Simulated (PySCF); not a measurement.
**Ways to converge the SCF of Ge2⁺ (quartet)**

Do solver options change the result for Ge2⁺ (quartet), or only the number of cycles?

Computed with PySCF 2.14.0. Level: each script names its method and basis.

4 further runs of the same task are left out: 4 that didn't finish.

### 1 Starting geometry

Ge2⁺ (quartet): 2 atoms, charge 1, spin multiplicity 4.

Bond lengths: Ge1–Ge2 2.420 Å.

### 2 The run that the others are compared with

File input.py:

```python
from pyscf import gto, scf, mp

mol = gto.M(
    atom='Ge 0 0 0; Ge 0 0 2.42',
    basis='sbkjc',
    ecp={'Ge': 'sbkjc'},
    charge=1,
    spin=3,
    verbose=3,
)
mf = scf.UHF(mol)
mf.kernel()
mp.MP2(mf).kernel()
mf.dip_moment()
print('orbital energies (hartree):', [e[max(0, n-3):n+3].round(4) for e, n in zip(mf.mo_energy, mol.nelec)])
```

Run with:

```console
> OMP_NUM_THREADS=1 python input.py
```

Its log is not repeated here.

In short: E(SCF) = -7.119399 Eh, E(MP2) − E(SCF) = -0.05302 Eh, ⟨S²⟩ = 3.766.

The bond length is a typed value, not an optimised one. The dipole of an ion depends on the origin. The quartet is typed in the script; nothing here shows that it is the ground state.

### 3 Initial guess mod_huckel

Edit 1 changes initial guess: minao → mod_huckel.

Edit input.py of step 2 so:

```diff
@@ -11,2 +11,3 @@
 mf = scf.UHF(mol)
+mf.init_guess = 'mod_huckel'
 mf.kernel()
```

Run with:

```console
> OMP_NUM_THREADS=1 python input.py
```

Output:

```text
converged SCF energy = -7.03362240890033  <S^2> = 3.7553761  2S+1 = 4.0026872
E(UMP2) = -7.07071384233281  E_corr = -0.0370914334324785
E(SCS-UMP2) = -7.07324304328376  E_corr = -0.0396206343834322

WARN: System has nonzero charge 1; the dipole moment is origin-dependent.
Location of origin: [0. 0. 0.]

Dipole moment(X, Y, Z, Debye):  0.00000, -0.00000,  5.81188
orbital energies (hartree): [array([-0.5804, -0.5181, -0.4696, -0.2997, -0.2302, -0.0808]), array([-0.8624, -0.6709, -0.2648, -0.2188, -0.1968])]
```

Wall time 0.88 s (1 thread of Arm Neoverse V1, shared host).

This run: E(SCF) = -7.033622 Eh (+2.3341 eV from the base), E(MP2) − E(SCF) = -0.03709 Eh, ⟨S²⟩ = 3.755.

### 4 Initial guess 1e

Edit 2 changes initial guess: minao → 1e.

Edit input.py of step 2 so:

```diff
@@ -11,2 +11,3 @@
 mf = scf.UHF(mol)
+mf.init_guess = '1e'
 mf.kernel()
```

Run with:

```console
> OMP_NUM_THREADS=1 python input.py
```

Output:

```text
converged SCF energy = -7.11939914242956  <S^2> = 3.7661828  2S+1 = 4.0080832
E(UMP2) = -7.17241960089104  E_corr = -0.0530204584614717
E(SCS-UMP2) = -7.16736986833865  E_corr = -0.0479707259090889

WARN: System has nonzero charge 1; the dipole moment is origin-dependent.
Location of origin: [0. 0. 0.]

Dipole moment(X, Y, Z, Debye): -0.00000,  0.00000,  5.81188
orbital energies (hartree): [array([-0.5653, -0.5158, -0.5158, -0.2261, -0.2261, -0.0963]), array([-0.8592, -0.6652, -0.2238, -0.2171, -0.2171])]
```

Run time: 0.88 s. Hardware: 1 thread of Arm Neoverse V1, shared host.

Outcome: E(SCF) = -7.119399 Eh (no change), E(MP2) − E(SCF) = -0.05302 Eh, ⟨S²⟩ = 3.766.

### 5 DIIS space off

Edit 3 changes DIIS space: default → off.

Edit input.py of step 2 so:

```diff
@@ -11,2 +11,3 @@
 mf = scf.UHF(mol)
+mf.diis = False
 mf.kernel()
```

Run with:

```console
> OMP_NUM_THREADS=1 python input.py
```

Output:

```text
converged SCF energy = -7.11939914238885  <S^2> = 3.7661794  2S+1 = 4.0080815
E(UMP2) = -7.17241987171858  E_corr = -0.0530207293297343
E(SCS-UMP2) = -7.16737010193679  E_corr = -0.0479709595479398

WARN: System has nonzero charge 1; the dipole moment is origin-dependent.
Location of origin: [0. 0. 0.]

Dipole moment(X, Y, Z, Debye): -0.00000,  0.00000,  5.81188
orbital energies (hartree): [array([-0.5653, -0.5158, -0.5158, -0.2261, -0.2261, -0.0963]), array([-0.8592, -0.6652, -0.2238, -0.2171, -0.2171])]
```

It took 0.87 s on 1 thread of Arm Neoverse V1, shared host.

Outcome: E(SCF) = -7.119399 Eh (no change), E(MP2) − E(SCF) = -0.05302 Eh, ⟨S²⟩ = 3.766.

### 6 Side by side

| run | E(SCF) (hartree) | from base (eV) | after the SCF |
| --- | --- | --- | --- |
| base | -7.119399 | 0 | MP2 correlation -1.443 eV |
| initial guess mod_huckel | -7.033622 | +2.3341 | MP2 correlation -1.009 eV |
| initial guess 1e | -7.119399 | 0.0000 | MP2 correlation -1.443 eV |
| DIIS space off | -7.119399 | 0.0000 | MP2 correlation -1.443 eV |

Wall time on 1 thread of Arm Neoverse V1, shared host, start-up included: base 0.91 s; initial guess mod_huckel 0.88 s; initial guess 1e 0.88 s; DIIS space off 0.87 s.

**Reading.** The SCF energy stays the same, to the digits that matter, with initial guess 1e or DIIS space off. With initial guess mod_huckel the SCF ends in another solution, 2.33 eV higher: the path to self-consistency decides the state here.
